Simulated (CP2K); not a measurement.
# IPEA1-xTB run of Si2NH7O2 (SMILES N[SiH2][SiH](O)O), part 2 of 2

CP2K 2026.2. Earlier steps stand in the parts before.

## (3) The distorted shape

The input, gas.inp:

```
&GLOBAL
  PROJECT gas
  RUN_TYPE ENERGY_FORCE
  PRINT_LEVEL MEDIUM
&END GLOBAL

&FORCE_EVAL
  METHOD QS
  &DFT
    CHARGE 0
    MULTIPLICITY 1
    &QS
      METHOD XTB
      EPS_DEFAULT 1.0E-10
      &XTB
        GFN_TYPE TBLITE
        &TBLITE
          METHOD IPEA1
        &END TBLITE
        CHECK_ATOMIC_CHARGES F
      &END XTB
    &END QS
    &POISSON
      PERIODIC NONE
      POISSON_SOLVER ANALYTIC
    &END POISSON
    # self-consistent field
    &SCF
      SCF_GUESS ATOMIC
      EPS_SCF 1.0E-06
      MAX_SCF 150
      ADDED_MOS 4
      &DIAGONALIZATION
        ALGORITHM STANDARD
      &END DIAGONALIZATION
      &MIXING
        METHOD DIRECT_P_MIXING
        ALPHA 0.4
      &END MIXING
      &SMEAR ON
        METHOD FERMI_DIRAC
        ELECTRONIC_TEMPERATURE [K] 300
      &END SMEAR
    &END SCF
    # extra output
    &PRINT
      &MOMENTS
        PERIODIC F
        REFERENCE COM
        MAX_MOMENT 1
      &END MOMENTS
      &MO ON
        ENERGIES T
        OCCUPATION_NUMBERS T
        NDIGITS 6
        &EACH
          QS_SCF 0
        &END EACH
        ADD_LAST NUMERIC
      &END MO
      &HIRSHFELD OFF
      &END HIRSHFELD
    &END PRINT
  &END DFT
  &SUBSYS
    # box in angstrom
    &CELL
      ABC [angstrom] 20.1 19.2 21.2
      PERIODIC NONE
    &END CELL
    &COORD
      N     -1.332188     1.004195     1.078112
      Si    -0.256588    -0.238805     1.150612
      Si     0.752512    -0.605005    -0.969088
      O     -0.250288    -1.152505    -2.060488
      O      1.368412     0.823395    -1.568688
      H     -2.159488     0.777695     0.473912
      H     -1.752188     1.194395     1.995912
      H      0.879700     0.213400     2.275900
      H     -1.019588    -1.398605     1.648512
      H      1.890812    -1.586805    -0.834988
      H     -0.025588    -1.158405    -2.955688
      H      0.845312     1.619795    -1.325188
    &END COORD
    &TOPOLOGY
      &CENTER_COORDINATES
      &END CENTER_COORDINATES
    &END TOPOLOGY
  &END SUBSYS
  # extra output
  &PRINT
    &FORCES ON
    &END FORCES
  &END PRINT
&END FORCE_EVAL
```

Command:

```sh
$ OMP_NUM_THREADS=1 cp2k.psmp -i gas.inp > gas.out 2>&1
```

What it wrote:

```text
CP2K| version string:                                       CP2K version 2026.2
 CP2K| Input file name                                                   gas.inp

 GLOBAL| Basis set file name                                           BASIS_SET
 GLOBAL| Potential file name                                           POTENTIAL
 GLOBAL| Coordinate file name                                      __STD_INPUT__
 GLOBAL| Method name                                                        CP2K
 GLOBAL| Project name                                                        gas
 GLOBAL| Run type                                                   ENERGY_FORCE
 GLOBAL| FFT library                                                       FFTW3
 GLOBAL| Diagonalization library                                       ScaLAPACK
 GLOBAL| Global print level                                               MEDIUM
 GLOBAL| Total number of message passing processes                             1
 GLOBAL| Number of threads for this process                                    1
 GLOBAL| CPU model name                                                  UNKNOWN

 CELL| Volume [angstrom^3]:                                          8181.504000
 CELL| Vector a [angstrom]:      20.100     0.000     0.000   |a| =    20.100000
 CELL| Vector b [angstrom]:       0.000    19.200     0.000   |b| =    19.200000
 CELL| Vector c [angstrom]:       0.000     0.000    21.200   |c| =    21.200000
 CELL| Angle (b,c), alpha [degree]:                                    90.000000
 CELL| Angle (a,c), beta  [degree]:                                    90.000000
 CELL| Angle (a,b), gamma [degree]:                                    90.000000
 CELL| Numerically orthorhombic:                                             YES
 CELL| Periodicity                                                          NONE

 GENERATE|  Preliminary Number of Bonds generated:                             0
 GENERATE|  Achieved consistency in connectivity generation.

                  #####   #####        #     #   #     #       #
                 #     # #     #      #    ##### #     #   # #####  ####
                 #     # #           #       #   ###   #       #   #    #
                 #     #  #####     #        #   #  #  #   #   #   ######
                 #   # #       #   #         #   #   # #   #   #   #
                 #    #  #     #  #          #   #  #  # # #   #    #   #
                  #### #  #####  #           #   ###   ##  #   #     ###

                                   IPEA1-xTB
                                 Version 0.0

 xTB| Parameter file                                             xTB1_parameters
 xTB| Basis expansion STO-NG                                                   6
 xTB| Basis expansion STO-NG for Hydrogen                                      4
 xTB| Repulsive pair potential accuracy                               0.1000E-09
 xTB| Repulsive enhancement factor                                      0.000000
 xTB| Halogen interaction potential                                            T
 xTB| Halogen interaction potential cutoff radius                         20.000
 xTB| Nonbonded interactions                                                   F
 xTB| vdW potential type:                                              DFTD3(BJ)
 xTB| D3 Dispersion: Parameter                                         dftd3.dat
 xTB| Huckel constants ks kp kd                        1.850     2.250     2.000
 xTB| Huckel constants ksp k2sh                                  2.080     2.850
 xTB| Mataga-Nishimoto exponent                                            2.000
 xTB| Repulsion potential exponent                                         1.500
 xTB| Coordination number scaling kcn(s) kcn(p) kc     0.006    -0.003    -0.005
 xTB| Electronegativity scaling                                           -0.007
 xTB| Halogen potential scaling kxr kx2                          1.300     0.440
 xTB| SCC mixer:                                                       AUTO
 xTB| tblite accuracy:                                                 1.000E+00
 xTB| tblite SCC mixer damping:                                            0.400
 xTB| tblite SCC mixer iterations:                                           250
 xTB| tblite SCC mixer memory:                                               250
 xTB| tblite SCC mixer solver:                                         GVD
 xTB| tblite SCC mixer omega0:                                         1.000E-02
 xTB| tblite SCC mixer min weight:                                     1.000E+00
 xTB| tblite SCC mixer max weight:                                     1.000E+05
 xTB| tblite SCC mixer weight factor:                                  1.000E-02

 ATOMIC KIND INFORMATION

  1. Atomic kind: N                                     Number of atoms:       1

     Orbital Basis Set                                                 N _STO-9G

       Number of orbital shell sets:                                           3
       Number of orbital shells:                                               3
       Number of primitive Cartesian functions:                               21
       Number of Cartesian basis functions:                                    5
       Number of spherical basis functions:                                    5
       Norm type:                                                              3

     AE Potential information for                                       Nitrogen
       Gaussian exponent of the core charge distribution:               3.555556
       Electronic configuration (s p d ...):                       2   3   0   0

[... 105 lines left out ...]
 Extrapolation method: initial_guess

 Number of electrons:                                                         32
 Number of occupied orbitals:                                                 16
 Number of molecular orbitals:                                                47

 Number of orbital functions:                                                 47
 Number of independent orbital functions:                                     47

 SCF WAVEFUNCTION OPTIMIZATION

  Step     Update method      Time    Convergence         Total energy    Change
  ------------------------------------------------------------------------------
     1 TBLite/Diag 0.40E+00    0.0     1.30763911       -19.8418651494 -1.98E+01
     2 TBLite/Diag 0.40E+00    0.0     1.47032666       -14.5437793796  5.30E+00
     3 TBLite/Diag 0.40E+00    0.0     1.42672405       -20.6609050243 -6.12E+00
     4 TBLite/Diag 0.40E+00    0.0     0.08913425       -20.9407300463 -2.80E-01
     5 TBLite/Diag 0.40E+00    0.0     0.03200306       -21.0468791855 -1.06E-01
     6 TBLite/Diag 0.40E+00    0.0     0.04970880       -21.1457344039 -9.89E-02
     7 TBLite/Diag 0.40E+00    0.0     0.06046102       -21.1935866932 -4.79E-02
     8 TBLite/Diag 0.40E+00    0.0     0.01307773       -21.1944272746 -8.41E-04
     9 TBLite/Diag 0.40E+00    0.0     0.00586160       -21.1943756788  5.16E-05
    10 TBLite/Diag 0.40E+00    0.0     0.00470057       -21.1944451387 -6.95E-05
    11 TBLite/Diag 0.40E+00    0.0     0.00200404       -21.1944649246 -1.98E-05
    12 TBLite/Diag 0.40E+00    0.0     0.00007303       -21.1944648578  6.68E-08
    13 TBLite/Diag 0.40E+00    0.0     0.00032313       -21.1944659573 -1.10E-06
    14 TBLite/Diag 0.40E+00    0.0     0.00005258       -21.1944659744 -1.71E-08
    15 TBLite/Diag 0.40E+00    0.0     0.00000683       -21.1944659740  4.26E-10
    16 TBLite/Diag 0.40E+00    0.0     0.00000407       -21.1944659743 -3.40E-10
    17 TBLite/Diag 0.40E+00    0.0     0.00000381       -21.1944659744 -1.26E-10
    18 TBLite/Diag 0.40E+00    0.0     0.00000014       -21.1944659744 -1.31E-13

  *** SCF run converged in    18 steps ***

  Core Hamiltonian energy:                                    -21.44371428722854
  Repulsive potential energy:                                   0.19453462264713
  Electrostatic energy:                                         0.05888371291340
  Self-consistent dispersion energy:                            0.00000000000000
  Non-self consistent dispersion energy:                       -0.00417002277450
  Correction for halogen bonding:                               0.00000000000000
  Electronic entropic energy:                                  -0.00000000000000
  Fermi energy:                                                -0.26705550027284

  Total energy:                                               -21.19446597444252
  Total energy (extrapolated to T->0):                        -21.19446597444252

 MULLIKEN POPULATION ANALYSIS

  # Atom   Element   Kind        Atomic population                    Net charge
       1     N          1                 5.330099                     -0.330099
       2     Si         2                 3.872865                      0.127135
       3     Si         2                 3.789863                      0.210137
[... 8 lines of this table left out ...]
      12     H          4                 0.769926                      0.230074
 # Total charge                          32.000000                      0.000000

 TB_DIPOLE| Dipole type                                             non-periodic
 TB_DIPOLE| Ref. Point [Bohr]      19.44986078      17.84654373      20.04061546
 TB_DIPOLE| Moment [a.u.]          -0.80150383       0.40292007      -0.06608503
 TB_DIPOLE| Moment [Debye]         -2.03721934       1.02412056      -0.16797137
 TB_DIPOLE| Derivative [a.u.]       0.00000000       0.00000000       0.00000000

 MO| EIGENVALUES AND OCCUPATION NUMBERS
 MO|
 MO|  Index      Eigenvalue [a.u.]        Eigenvalue [eV]             Occupation
 MO|      1              -0.968085             -26.342921               2.000000
 MO|      2              -0.942641             -25.650555               2.000000
 MO|      3              -0.904133             -24.602706               2.000000
[... 43 lines of this table left out ...]
 MO|     47               7.807317             212.447905               0.000000
 MO| Sum:                                                              32.000000
 MO| E(Fermi):           -0.267056 a.u.         -7.266950 eV
 MO| Band gap:            0.158462 a.u.          4.311959 eV

 ENERGY| Total FORCE_EVAL ( QS ) energy [hartree]            -21.194465974442519

 FORCES| Atomic forces [hartree/bohr]
 FORCES|   Atom     x               y               z               |f|
 FORCES|      1 -6.33539212E-02  1.76755916E-02 -1.06719226E-03   6.57821006E-02
 FORCES|      2  7.92534336E-02 -4.47246943E-02  2.06225253E-02   9.33096650E-02
 FORCES|      3  2.66934480E-02  1.04345021E-02  2.17552805E-02   3.59820960E-02
[... 9 lines of this table left out ...]
 FORCES| Sum    -8.32667268E-17 -9.71445147E-17  1.90819582E-17
 FORCES| Total atomic force                                       1.29361995E-16

 MEMORY| Estimated peak process memory [MiB]                                 144

 -------------------------------------------------------------------------------
 ----                             MULTIGRID INFO                            ----
 -------------------------------------------------------------------------------
 total grid count     :          4830              cutoff [a.u.]            1.00

 -------------------------------------------------------------------------------
 -                                                                             -
 -                                T I M I N G                                  -
 -                                                                             -
 -------------------------------------------------------------------------------
 SUBROUTINE                       CALLS  ASD         SELF TIME        TOTAL TIME
                                MAXIMUM       AVERAGE  MAXIMUM  AVERAGE  MAXIMUM
 CP2K                                 1  1.0    0.003    0.003    0.057    0.057
 qs_forces                            1  2.0    0.000    0.000    0.048    0.048
 qs_energies                          1  3.0    0.000    0.000    0.040    0.040
 scf_env_do_scf                       1  4.0    0.000    0.000    0.035    0.035
 scf_env_do_scf_inner_loop           18  5.0    0.002    0.002    0.035    0.035
 qs_scf_new_mos                      18  6.0    0.000    0.000    0.029    0.029
 cp_dbcsr_plus_fm_fm_t               20  7.9    0.000    0.000    0.015    0.015
 calculate_dm_sparse                 19  7.0    0.000    0.000    0.014    0.014
 dbcsr_multiply_generic              20  8.9    0.001    0.001    0.011    0.011
 eigensolver                         19  7.0    0.001    0.001    0.007    0.007
 qs_init_subsys                       1  2.0    0.002    0.002    0.006    0.006
 copy_dbcsr_to_fm                    37  7.4    0.000    0.000    0.006    0.006
 cp_fm_syevd                         19  8.0    0.005    0.005    0.006    0.006
 dbcsr_complete_redistribute         77  9.2    0.004    0.004    0.005    0.005
 build_tblite_matrices                2  4.0    0.003    0.003    0.005    0.005
 -------------------------------------------------------------------------------

 -------------------------------------------------------------------------------
```

Wall time 0.3 s (1 thread of Arm Neoverse V1, shared host).

## (4) Summary of results

What follows sums up all 2 parts.

Level: IPEA1-xTB.

```
                                                          quantity         value
                                         first shape: total energy  -21.20793 Eh
            first shape: dipole moment (from atomic charges alone)        2.24 D
                                          first shape: HOMO energy     -10.71 eV
                                          first shape: LUMO energy      -6.33 eV
                                        first shape: HOMO–LUMO gap       4.38 eV
                             first shape: largest force on an atom    4.144 eV/Å
                                     distorted shape: total energy  -21.19447 Eh
        distorted shape: dipole moment (from atomic charges alone)        2.29 D
                                      distorted shape: HOMO energy     -10.70 eV
                                      distorted shape: LUMO energy      -6.39 eV
                                    distorted shape: HOMO–LUMO gap       4.31 eV
                         distorted shape: largest force on an atom    4.798 eV/Å
energy change with the Si2–H8 bond stretched from 1.511 to 1.662 Å      0.366 eV
```

With the Si2–H8 bond stretched from 1.511 to 1.662 Å the energy rises by 0.37 eV (8.5 kcal/mol). The first shape isn't relaxed at this level, so the change isn't measured from a minimum. The largest force (first shape) is 4.14 eV/Å: the shape isn't a stationary point for this species at this level. The dipole (first shape) comes from point charges on the atoms alone, without atomic dipoles, so it is partial. The dipole (distorted shape) comes from point charges on the atoms alone, without atomic dipoles, so it is partial.
